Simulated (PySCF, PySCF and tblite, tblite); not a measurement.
# C₇H₁₀: conformers and averaged spectra, part 3 of 4

PySCF and tblite. Atoms count from 0.

## (12) Couplings, conformer 3: B3LYP/6-31G*+pcJ-1

The job: settings as JSON, then the geometry in Å.

```
{"job": {"xc": "B3LYP", "basis": {"default": "6-31G*", "H": "pcJ-1"}, "nuclei": ["H", "F", "P", "Si", "B"], "kind": "j"}, "charge": 0, "multiplicity": 1}
C      1.560447     0.195596     2.953851
C      1.841657    -0.018887     1.810782
C      2.194036    -0.278982     0.430122
C      1.011111    -0.426316    -0.486444
C     -0.256781    -0.319256    -0.130757
C     -1.414352    -0.455975    -1.067548
C     -2.230987     0.835028    -1.120988
H      1.315599     0.383733     3.956250
H      2.825854     0.541143     0.067385
H      2.795605    -1.195013     0.386744
H      1.273380    -0.640767    -1.515502
H     -0.510035    -0.101014     0.898507
H     -1.056522    -0.706981    -2.068347
H     -2.059028    -1.270406    -0.723809
H     -1.614126     1.656659    -1.478443
H     -3.080661     0.722118    -1.790532
H     -2.602194     1.091348    -0.131181
```

What it wrote:

```text
coarse grid: 13808 points
cycle   1  E = -272.6635844199  dE =  7.529e-01  |g| = 5.181e-01  |ddm| = 3.842e+00
cycle   2  E = -272.6584006777  dE =  5.184e-03  |g| = 5.380e-01  |ddm| = 1.094e+00
cycle   3  E = -272.7370207333  dE = -7.862e-02  |g| = 1.020e-01  |ddm| = 6.159e-01
cycle   4  E = -272.7392257319  dE = -2.205e-03  |g| = 4.841e-02  |ddm| = 1.319e-01
cycle   5  E = -272.7397676931  dE = -5.420e-04  |g| = 1.706e-02  |ddm| = 5.079e-02
cycle   6  E = -272.7398306152  dE = -6.292e-05  |g| = 6.772e-03  |ddm| = 1.930e-02
cycle   7  E = -272.7398418855  dE = -1.127e-05  |g| = 1.204e-03  |ddm| = 5.969e-03
cycle   8  E = -272.7398422626  dE = -3.771e-07  |g| = 1.401e-04  |ddm| = 1.392e-03
final grid: 132176 points
cycle   9  E = -272.6857228361  dE = -4.442e-05  |g| = 6.441e-03  |ddm| = 3.535e-02
cycle  10  E = -272.6857210331  dE =  1.803e-06  |g| = 6.951e-03  |ddm| = 1.249e-02
cycle  11  E = -272.6857340931  dE = -1.306e-05  |g| = 8.180e-04  |ddm| = 6.903e-03
cycle  12  E = -272.6857342341  dE = -1.410e-07  |g| = 3.718e-04  |ddm| = 9.734e-04
cycle  13  E = -272.6857342636  dE = -2.948e-08  |g| = 1.428e-04  |ddm| = 4.005e-04
cycle  14  E = -272.6857342684  dE = -4.811e-09  |g| = 4.973e-05  |ddm| = 1.612e-04
cycle  15  E = -272.6857342690  dE = -6.150e-10  |g| = 9.392e-06  |ddm| = 4.967e-05
converged SCF energy = -272.6857342690

Indirect spin-spin couplings (Hz)
  i      j    bonds     total        FC       PSO       DSO        SD
  7 H    8 H    4     -4.290    -3.724     1.026    -1.592         -
  7 H    9 H    4     -4.312    -3.745     1.026    -1.593         -
  7 H   10 H    5     -0.463     0.033     0.849    -1.345         -
  7 H   12 H    7     -0.349    -0.069     0.523    -0.803         -
  7 H   13 H    7     -0.153     0.009     0.270    -0.432         -
  7 H   15 H    8     -0.178     0.004     0.379    -0.562         -
  8 H    9 H    2    -22.428   -22.202     2.018    -2.244         -
  8 H   10 H    3      4.406     4.422     0.457    -0.472         -
  8 H   11 H    4     -3.241    -2.845     0.774    -1.170         -
  8 H   13 H    5      2.894     3.260     0.811    -1.176         -
  8 H   15 H    6      0.461     0.688     0.522    -0.749         -
  8 H   16 H    6     -0.245    -0.077     0.344    -0.512         -
  9 H   10 H    3      4.756     4.751     0.422    -0.416         -
  9 H   11 H    4     -3.157    -2.743     0.814    -1.228         -
  9 H   13 H    5      3.857     4.093     0.498    -0.733         -
  9 H   14 H    6     -0.347    -0.129     0.517    -0.735         -
  9 H   16 H    6     -0.348    -0.094     0.568    -0.822         -
 10 H   11 H    3     14.152    15.698     1.605    -3.150         -
 10 H   13 H    4     -2.859    -2.482     0.726    -1.104         -
 10 H   15 H    5     -0.542    -0.299     0.574    -0.817         -
 10 H   16 H    5     -0.300     0.066     0.787    -1.153         -
 11 H   12 H    3     10.796    11.755     1.835    -2.794         -
 11 H   13 H    3      4.356     4.397     0.405    -0.446         -
 11 H   14 H    4     -0.316    -0.197     0.381    -0.500         -
 11 H   15 H    4     -0.548    -0.124     1.066    -1.490         -
 11 H   16 H    4      0.196    -0.243    -0.818     1.257         -
 12 H   13 H    2    -13.136   -12.777     1.905    -2.264         -
 12 H   14 H    3      4.297     4.410     0.397    -0.509         -
 12 H   15 H    3      3.334     3.472     0.401    -0.538         -
 12 H   16 H    3     14.516    15.441     1.959    -2.884         -
 13 H   14 H    3     14.959    15.874     1.993    -2.908         -
 13 H   15 H    3      4.281     4.401     0.422    -0.543         -
 13 H   16 H    3      3.885     3.988     0.458    -0.560         -
 14 H   15 H    2    -13.390   -12.826     2.221    -2.785         -
 14 H   16 H    2    -13.594   -13.075     2.146    -2.665         -
 15 H   16 H    2    -13.782   -13.231     2.234    -2.785         -
```

It took 23 s on 1 thread of Arm Neoverse V2, shared host; peak memory 0.92 GiB.

This run: HOMO -6.61 eV, LUMO 0.74 eV; dipole 0.47 D.

## (13) Couplings, conformer 4: B3LYP/6-31G*+pcJ-1

The job: settings as JSON, then the geometry in Å.

```
{"job": {"xc": "B3LYP", "basis": {"default": "6-31G*", "H": "pcJ-1"}, "nuclei": ["H", "F", "P", "Si", "B"], "kind": "j"}, "charge": 0, "multiplicity": 1}
C      3.446122     1.166191    -0.456807
C      2.746072     0.249616    -0.138697
C      1.863799    -0.833758     0.253686
C      0.463347    -0.323437     0.444608
C     -0.574467    -0.752369    -0.251949
C     -1.995195    -0.293974    -0.123896
C     -2.237846     0.768542     0.939365
H      4.072761     1.957872    -0.740413
H      1.885863    -1.612824    -0.513475
H      2.234003    -1.259742     1.193344
H      0.360478     0.446455     1.195214
H     -0.427388    -1.520822    -1.003148
H     -2.316664     0.088942    -1.098348
H     -2.617698    -1.169538     0.089563
H     -3.291819     1.036537     0.962949
H     -1.956867     0.399213     1.922836
H     -1.661499     1.665126     0.724499
```

What it wrote:

```text
coarse grid: 13808 points
cycle   1  E = -272.6623270749  dE =  7.539e-01  |g| = 5.181e-01  |ddm| = 3.739e+00
cycle   2  E = -272.6616328608  dE =  6.942e-04  |g| = 5.247e-01  |ddm| = 1.064e+00
cycle   3  E = -272.7368075088  dE = -7.517e-02  |g| = 7.236e-02  |ddm| = 5.591e-01
cycle   4  E = -272.7374637187  dE = -6.562e-04  |g| = 5.298e-02  |ddm| = 1.060e-01
cycle   5  E = -272.7381313087  dE = -6.676e-04  |g| = 1.527e-02  |ddm| = 5.255e-02
cycle   6  E = -272.7381898150  dE = -5.851e-05  |g| = 2.441e-03  |ddm| = 1.466e-02
cycle   7  E = -272.7381911526  dE = -1.338e-06  |g| = 1.078e-03  |ddm| = 3.204e-03
final grid: 132176 points
cycle   8  E = -272.6842292225  dE = -4.908e-05  |g| = 7.206e-03  |ddm| = 3.541e-02
cycle   9  E = -272.6842244262  dE =  4.796e-06  |g| = 8.440e-03  |ddm| = 1.378e-02
cycle  10  E = -272.6842428870  dE = -1.846e-05  |g| = 1.351e-03  |ddm| = 7.894e-03
cycle  11  E = -272.6842433256  dE = -4.386e-07  |g| = 3.875e-04  |ddm| = 1.415e-03
cycle  12  E = -272.6842433556  dE = -2.994e-08  |g| = 1.930e-04  |ddm| = 4.739e-04
cycle  13  E = -272.6842433640  dE = -8.418e-09  |g| = 6.877e-05  |ddm| = 1.983e-04
cycle  14  E = -272.6842433652  dE = -1.208e-09  |g| = 9.587e-06  |ddm| = 6.109e-05
cycle  15  E = -272.6842433652  dE = -2.478e-11  |g| = 1.708e-06  |ddm| = 1.094e-05
converged SCF energy = -272.6842433652

Indirect spin-spin couplings (Hz)
  i      j    bonds     total        FC       PSO       DSO        SD
  7 H    8 H    4     -4.345    -3.780     1.021    -1.586         -
  7 H    9 H    4     -4.472    -3.913     1.046    -1.605         -
  7 H   10 H    5     -0.206     0.112     0.400    -0.718         -
  7 H   11 H    6     -0.309    -0.010     0.469    -0.767         -
  7 H   12 H    7     -0.241    -0.075     0.245    -0.412         -
  7 H   13 H    7     -0.236     0.013     0.466    -0.715         -
  7 H   14 H    8     -0.177     0.002     0.349    -0.527         -
  7 H   15 H    8     -0.161     0.001     0.277    -0.439         -
  8 H    9 H    2    -17.100   -16.783     1.976    -2.293         -
  8 H   10 H    3     10.707    11.603     1.899    -2.795         -
  9 H   10 H    3      4.361     4.367     0.444    -0.450         -
  9 H   11 H    4     -2.872    -2.544     0.748    -1.076         -
  9 H   12 H    5      2.963     3.322     0.811    -1.170         -
  9 H   13 H    5      4.049     4.275     0.499    -0.726         -
  9 H   14 H    6     -0.284    -0.033     0.613    -0.864         -
 10 H   11 H    3     14.869    16.405     1.627    -3.163         -
 10 H   12 H    4     -3.362    -2.937     0.794    -1.219         -
 10 H   13 H    4     -3.299    -2.857     0.832    -1.273         -
 10 H   14 H    5     -0.325    -0.031     0.726    -1.019         -
 10 H   15 H    5      0.526    -0.098    -1.365     1.989         -
 10 H   16 H    5      0.511    -0.142    -1.434     2.086         -
 11 H   12 H    3      4.334     4.380     0.367    -0.413         -
 11 H   13 H    3      4.568     4.598     0.337    -0.367         -
 11 H   15 H    4     -1.081    -0.544     1.029    -1.566         -
 11 H   16 H    4     -1.089    -0.545     1.039    -1.583         -
 12 H   13 H    2    -19.737   -19.472     1.943    -2.209         -
 12 H   14 H    3      3.905     4.027     0.390    -0.512         -
 12 H   15 H    3     13.971    14.892     1.970    -2.892         -
 12 H   16 H    3      3.671     3.808     0.381    -0.518         -
 13 H   14 H    3      4.045     4.165     0.382    -0.502         -
 13 H   15 H    3      3.526     3.673     0.399    -0.546         -
 13 H   16 H    3     14.092    15.014     1.969    -2.890         -
 14 H   15 H    2    -14.096   -13.573     2.186    -2.709         -
 14 H   16 H    2    -14.131   -13.608     2.184    -2.708         -
 15 H   16 H    2    -12.975   -12.492     2.118    -2.601         -
```

Run time: 23 s. Hardware: 1 thread of Arm Neoverse V2, shared host; peak memory 0.92 GiB.

In short: HOMO -6.68 eV, LUMO 0.64 eV; dipole 0.84 D.

## (14) Couplings, conformer 5: B3LYP/6-31G*+pcJ-1

The job: settings as JSON, then the geometry in Å.

```
{"job": {"xc": "B3LYP", "basis": {"default": "6-31G*", "H": "pcJ-1"}, "nuclei": ["H", "F", "P", "Si", "B"], "kind": "j"}, "charge": 0, "multiplicity": 1}
C      3.538943    -0.132627    -0.428002
C      2.590993    -0.649842     0.087375
C      1.450218    -1.283445     0.715801
C      0.130358    -0.633431     0.399416
C     -0.029811     0.423658    -0.376890
C     -1.323745     1.098861    -0.715810
C     -2.564633     0.481024    -0.084698
H      4.371411     0.319460    -0.878219
H      1.414674    -2.333764     0.401268
H      1.599433    -1.275960     1.802551
H     -0.713285    -1.114552     0.874101
H      0.841685     0.876625    -0.833971
H     -1.248328     2.148438    -0.412455
H     -1.432126     1.095548    -1.805568
H     -2.684298    -0.552012    -0.402809
H     -2.498240     0.508088     1.000471
H     -3.450248     1.035961    -0.386646
```

What it wrote:

```text
coarse grid: 13808 points
cycle   1  E = -272.6622078888  dE =  7.572e-01  |g| = 5.191e-01  |ddm| = 3.861e+00
cycle   2  E = -272.6590661199  dE =  3.142e-03  |g| = 5.326e-01  |ddm| = 1.092e+00
cycle   3  E = -272.7369918308  dE = -7.793e-02  |g| = 7.576e-02  |ddm| = 5.966e-01
cycle   4  E = -272.7379342914  dE = -9.425e-04  |g| = 4.777e-02  |ddm| = 1.075e-01
cycle   5  E = -272.7384758467  dE = -5.416e-04  |g| = 1.574e-02  |ddm| = 5.084e-02
cycle   6  E = -272.7385318146  dE = -5.597e-05  |g| = 5.610e-03  |ddm| = 1.698e-02
cycle   7  E = -272.7385393128  dE = -7.498e-06  |g| = 1.502e-03  |ddm| = 5.440e-03
final grid: 132176 points
cycle   8  E = -272.6847116414  dE = -4.754e-05  |g| = 7.264e-03  |ddm| = 3.671e-02
cycle   9  E = -272.6847054468  dE =  6.195e-06  |g| = 8.856e-03  |ddm| = 1.393e-02
cycle  10  E = -272.6847251630  dE = -1.972e-05  |g| = 1.573e-03  |ddm| = 7.944e-03
cycle  11  E = -272.6847257610  dE = -5.980e-07  |g| = 4.033e-04  |ddm| = 1.700e-03
cycle  12  E = -272.6847257923  dE = -3.123e-08  |g| = 2.004e-04  |ddm| = 4.751e-04
cycle  13  E = -272.6847258019  dE = -9.629e-09  |g| = 6.298e-05  |ddm| = 2.120e-04
cycle  14  E = -272.6847258029  dE = -1.043e-09  |g| = 9.564e-06  |ddm| = 6.393e-05
cycle  15  E = -272.6847258029  dE = -2.206e-11  |g| = 1.612e-06  |ddm| = 1.233e-05
converged SCF energy = -272.6847258029

Indirect spin-spin couplings (Hz)
  i      j    bonds     total        FC       PSO       DSO        SD
  7 H    8 H    4     -4.301    -3.734     1.026    -1.592         -
  7 H    9 H    4     -4.299    -3.733     1.025    -1.592         -
  7 H   10 H    5     -0.435     0.054     0.836    -1.326         -
  7 H   14 H    8     -0.203    -0.001     0.358    -0.560         -
  7 H   15 H    8     -0.203    -0.001     0.358    -0.560         -
  7 H   16 H    8     -0.217    -0.022     0.397    -0.592         -
  8 H    9 H    2    -22.292   -22.072     2.009    -2.229         -
  8 H   10 H    3      4.653     4.629     0.386    -0.363         -
  8 H   11 H    4     -3.171    -2.765     0.802    -1.209         -
  8 H   12 H    5      3.008     3.380     0.815    -1.186         -
  8 H   13 H    5      4.336     4.581     0.499    -0.744         -
  8 H   16 H    6     -0.311    -0.063     0.605    -0.853         -
  9 H   10 H    3      4.657     4.633     0.385    -0.362         -
  9 H   11 H    4     -3.172    -2.766     0.802    -1.208         -
  9 H   12 H    5      4.331     4.577     0.499    -0.744         -
  9 H   13 H    5      3.017     3.389     0.815    -1.186         -
  9 H   16 H    6     -0.311    -0.063     0.605    -0.853         -
 10 H   11 H    3     15.275    16.819     1.585    -3.128         -
 10 H   12 H    4     -3.310    -2.867     0.820    -1.263         -
 10 H   13 H    4     -3.314    -2.870     0.819    -1.262         -
 10 H   14 H    5      0.495    -0.129    -1.377     2.001         -
 10 H   15 H    5      0.492    -0.132    -1.375     1.999         -
 10 H   16 H    5     -0.356    -0.052     0.741    -1.045         -
 11 H   12 H    3      4.581     4.578     0.311    -0.308         -
 11 H   13 H    3      4.575     4.572     0.311    -0.308         -
 11 H   14 H    4     -1.076    -0.559     1.009    -1.526         -
 11 H   15 H    4     -1.075    -0.559     1.009    -1.525         -
 11 H   16 H    4      0.164     0.624     1.183    -1.643         -
 12 H   13 H    2    -19.737   -19.479     1.931    -2.189         -
 12 H   14 H    3     14.003    14.923     1.967    -2.887         -
 12 H   15 H    3      3.582     3.723     0.388    -0.530         -
 12 H   16 H    3      3.954     4.072     0.381    -0.499         -
 13 H   14 H    3      3.587     3.728     0.388    -0.529         -
 13 H   15 H    3     14.008    14.928     1.967    -2.887         -
 13 H   16 H    3      3.946     4.064     0.382    -0.500         -
 14 H   15 H    2    -12.848   -12.366     2.128    -2.610         -
 14 H   16 H    2    -14.083   -13.563     2.186    -2.707         -
 15 H   16 H    2    -14.076   -13.555     2.187    -2.708         -
```

It took 23 s on 1 thread of Arm Neoverse V2, shared host; peak memory 0.92 GiB.

In short: HOMO -6.59 eV, LUMO 0.92 eV; dipole 0.47 D.

## (15) The ensemble: properties at B3LYP/pcSseg-1 in chloroform

The job: settings as JSON, then the geometry in Å.

```
{"job": {"study": "conf", "smiles": "C#CC/C=C/CC", "search": {"seed": 8397, "n_embed": 90, "ff_keep": 18, "window": 3.0, "nmax": 7, "temps": [180, 230, 298.15, 330, 400], "t_ref": 298.15, "order": 0.001}, "level": {"nmr": {"xc": "B3LYP", "basis": "pcSseg-1", "solvent": "chloroform"}, "j": {"xc": "B3LYP", "basis": {"default": "6-31G*", "H": "pcJ-1"}, "nuclei": ["H", "F", "P", "Si", "B"]}}, "kind": "conf"}, "charge": 0, "multiplicity": 1}
C      1.560447     0.195596     2.953851
C      1.841657    -0.018887     1.810782
C      2.194036    -0.278982     0.430122
C      1.011111    -0.426316    -0.486444
C     -0.256781    -0.319256    -0.130757
C     -1.414352    -0.455975    -1.067548
C     -2.230987     0.835028    -1.120988
H      1.315599     0.383733     3.956250
H      2.825854     0.541143     0.067385
H      2.795605    -1.195013     0.386744
H      1.273380    -0.640767    -1.515502
H     -0.510035    -0.101014     0.898507
H     -1.056522    -0.706981    -2.068347
H     -2.059028    -1.270406    -0.723809
H     -1.614126     1.656659    -1.478443
H     -3.080661     0.722118    -1.790532
H     -2.602194     1.091348    -0.131181
```

What it wrote:

```text
conformer  sym    E(xTB)   E(DFT)   G(298.15 K)  weight  dipole/D
    1     C1      0.000    0.329    0.377   0.2036    1.078
    2     C1      0.015    0.359    0.478   0.1716    1.099
    3     C1      0.249    0.000    0.000   0.3845    0.793
    4     C1      0.719    0.375    0.687   0.1207    1.184
    5     Cs      1.052    0.066    0.692   0.1196    0.827

mean shielding (ppm) by class
class atoms           180 K      230 K   298.15 K      330 K      400 K
  0 C  0            106.973    107.196     107.38    107.438    107.532
  1 C  1             95.005     94.896     94.805     94.776     94.729
  2 C  2            156.724    156.621    156.536    156.508    156.464
  3 C  3             51.473     51.352     51.255     51.225      51.18
  4 C  4             38.287     38.213     38.154     38.135     38.107
  5 C  5            149.455    149.489     149.52    149.531    149.551
  6 C  6             165.29    165.374    165.448    165.474     165.52
  7 H  7             30.102     30.112      30.12     30.122     30.126
  8 H  8,9           28.623     28.632      28.64     28.642     28.646
  9 H  10            26.183     26.181      26.18     26.179     26.179
 10 H  11            25.607     25.632     25.653     25.659     25.669
 11 H  12,13         29.592     29.596     29.598     29.599       29.6
 12 H  14,15,16      30.707     30.708     30.708     30.708     30.708
```

Wall time 3.2 min (1 thread of Arm Neoverse V2, shared host). This counts the runs that the step sums up.

The search (ETKDG and KDG, MMFF94s, GFN2-xTB) embedded 90 structures, kept 5 distinct ones after the force field and 5 after xTB; 5 were carried on (window 3.0 kcal/mol at the search's own energies). Energies: B3LYP/pcSseg-1 in chloroform with D3(BJ).

The conformers at 298 K:

| no. | group | mirror pair | ΔE xTB | ΔE DFT | ΔG | weight (%) | μ (D) | C1–C2–C3–C4 (°) | C3–C4–C5–C6 (°) | A, B, C (GHz) |
| --- | --- | --- | --- | --- | --- | --- | --- | --- | --- | --- |
| 1 | C1 | yes | 0.00 | 0.33 | 0.38 | 20.4 | 1.08 | -120 | -118 | 6.37, 1.08, 0.98 |
| 2 | C1 | yes | 0.01 | 0.36 | 0.48 | 17.2 | 1.10 | -119 | 118 | 10.60, 0.95, 0.91 |
| 3 | C1 | yes | 0.25 | 0.00 | 0.00 | 38.5 | 0.79 | 1 | -119 | 5.43, 1.25, 1.08 |
| 4 | C1 | yes | 0.72 | 0.38 | 0.69 | 12.1 | 1.18 | 120 | -1 | 6.50, 1.11, 1.03 |
| 5 | Cs | no | 1.05 | 0.07 | 0.69 | 12.0 | 0.83 | 0 | 0 | 7.21, 1.20, 1.05 |

Energies in kcal/mol. ΔG holds xTB vibrations and rotation, symmetry numbers and mirror pairs.

Weights (%) by temperature:

| no. | 180 K | 230 K | 298 K | 330 K | 400 K |
| --- | --- | --- | --- | --- | --- |
| 3 | 48.3 | 42.9 | 38.5 | 37.0 | 34.7 |
| 1 | 16.3 | 18.5 | 20.4 | 21.0 | 21.9 |
| 2 | 14.0 | 15.8 | 17.2 | 17.6 | 18.2 |
| 4 | 8.9 | 10.6 | 12.1 | 12.6 | 13.4 |
| 5 | 12.6 | 12.2 | 12.0 | 11.9 | 11.8 |

Other ways of weighting, at the same temperature:

| scheme | 3 | 1 | 2 | 4 | 5 | mean μ (D) |
| --- | --- | --- | --- | --- | --- | --- |
| DFT free energy | 38 | 20 | 17 | 12 | 12 | 0.95 |
| DFT energy, symmetry counted | 32 | 19 | 18 | 17 | 14 | 0.97 |
| DFT energy alone | 28 | 16 | 15 | 15 | 25 | 0.95 |
| xTB energy, symmetry counted | 22 | 33 | 32 | 10 | 3 | 1.03 |
| xTB free energy | 25 | 35 | 31 | 7 | 2 | 1.01 |
| lowest conformer only | 100 | 0 | 0 | 0 | 0 | 0.79 |
| equal weights | 20 | 20 | 20 | 20 | 20 | 1.00 |
| conformers found from three starts alone | 0 | 63 | 0 | 37 | 0 | 1.12 |

Shifts against references run at the same level ($^{13}$C TMS 182.6, $^{1}$H TMS 31.81 ppm of shielding), by class of atoms, at 298 K:

| atoms | environment | no. 3 | no. 1 | no. 2 | average |
| --- | --- | --- | --- | --- | --- |
| C4 | alkene CH | 143.9 | 145.5 | 145.6 | 144.4 |
| C3 | alkene CH | 130.7 | 133.4 | 133.5 | 131.3 |
| C1 | alkyne carbon | 86.8 | 88.7 | 88.6 | 87.8 |
| C0 | terminal alkyne carbon | 77.1 | 73.2 | 73.2 | 75.2 |
| C5 | allylic sp3 CH2 | 33.8 | 33.9 | 34.0 | 33.0 |
| C2 | allylic sp3 CH2 | 25.1 | 26.8 | 26.8 | 26.0 |
| C6 | methyl carbon | 18.5 | 18.2 | 18.4 | 17.1 |
| H11 | hydrogen on an alkene CH | 6.35 | 5.84 | 5.84 | 6.16 |
| H10 | hydrogen on an alkene CH | 5.64 | 5.72 | 5.72 | 5.63 |
| H8, H9 | hydrogen on an allylic sp3 CH2 | 3.25 | 3.08 | 3.08 | 3.17 |
| H12, H13 | hydrogen on an allylic sp3 CH2 | 2.23 | 2.14 | 2.16 | 2.22 |
| H7 | hydrogen on a terminal alkyne carbon | 1.78 | 1.61 | 1.60 | 1.69 |
| H14, H15, H16 | hydrogen on a methyl carbon | 1.10 | 1.09 | 1.06 | 1.11 |

Couplings (Hz, B3LYP/6-31G*+pcJ-1; one pair named for each class), from conformers that hold 100 % of the weight:

| pair | bonds | no. 3 | no. 1 | no. 2 | average |
| --- | --- | --- | --- | --- | --- |
| H8–H9 | 2 | -22.4 | -17.1 | -17.1 | -19.8 |
| H12–H13 | 2 | -13.1 | -13.2 | -13.3 | -14.8 |
| H14–H15 | 2 | -13.6 | -13.6 | -13.6 | -13.6 |
| H10–H11 | 3 | 14.2 | 13.8 | 13.8 | 14.3 |
| H12–H14 | 3 | 7.5 | 7.5 | 7.5 | 7.5 |
| H11–H12 | 3 | 7.6 | 7.4 | 7.4 | 6.8 |
| H8–H10 | 3 | 4.6 | 7.6 | 7.5 | 6.1 |
| H7–H8 | 4 | -4.3 | -4.4 | -4.4 | -4.3 |
| H8–H11 | 4 | -3.2 | -1.4 | -1.4 | -2.3 |
| H10–H12 | 4 | -1.4 | -1.4 | -1.4 | -1.9 |

Effective distances for nuclear Overhauser effects, ⟨r⁻⁶⟩^(−1/6) over all pairs of two classes (Å): H8···H10 2.60; H12···H14 2.60; H11···H12 2.64; H10···H12 2.75; H8···H11 2.88; H10···H11 3.05; H11···H14 3.07; H10···H14 3.16.

(Continued in part 4 of 4.)
